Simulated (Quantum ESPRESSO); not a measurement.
Crystal: WC4.

```
CELL_PARAMETERS angstrom
-1.68356 2.78368 3.21599
1.68356 -2.78368 3.21599
1.68356 2.78368 -3.21599
ATOMIC_POSITIONS crystal
W 0.00000 0.00000 0.00000
C 0.15080 0.34410 0.80670
C 0.84920 0.65590 0.19330
C 0.46260 0.65590 0.80670
C 0.53740 0.34410 0.19330
```

The cell was built by a generator and needn't be a form met in nature.

Base run:

- Program: Quantum ESPRESSO 7.5
- Functional: PBE
- Potentials or basis: SSSP 1.3 efficiency PBE
- Cutoff: 748 eV
- Density cutoff: 5987 eV
- k mesh: 9 × 9 × 9
- Occupations: fermi-dirac, width 0.05 eV
- Spin: no spin polarisation

Its results: band gap on the k mesh none (metal or under the smearing width); pressure -43.3 GPa; largest force 1.191 eV/Å.

**Question.** The run is repeated on the same cell with these changes: functional from PBE to PBEsol; occupations from fermi-dirac, width 0.05 eV to gaussian, width 0.2 eV. What comes out?

**Answer.** Band gap on the k mesh none (metal or under the smearing width); pressure -48.2 GPa; largest force 1.173 eV/Å.

Caveats: the pressure on the cell as given is tens of GPa; forces of over 1 eV/Å show positions far from the minimum, so gaps and moduli don't describe the material at rest (some runs); the potentials were made for another functional, which shifts forces and pressure (some runs); spin-orbit coupling is left out, which moves the levels of the heavy elements (some runs).

Wall times with 5 atoms in the input: PBE single point, 3 min; PBEsol band structure, 3.7 min. They ran on one thread of Intel Xeon Platinum 8488C (Sapphire Rapids). Each time covers all that its run computed. The hosts were shared with other jobs, which can slow a run.
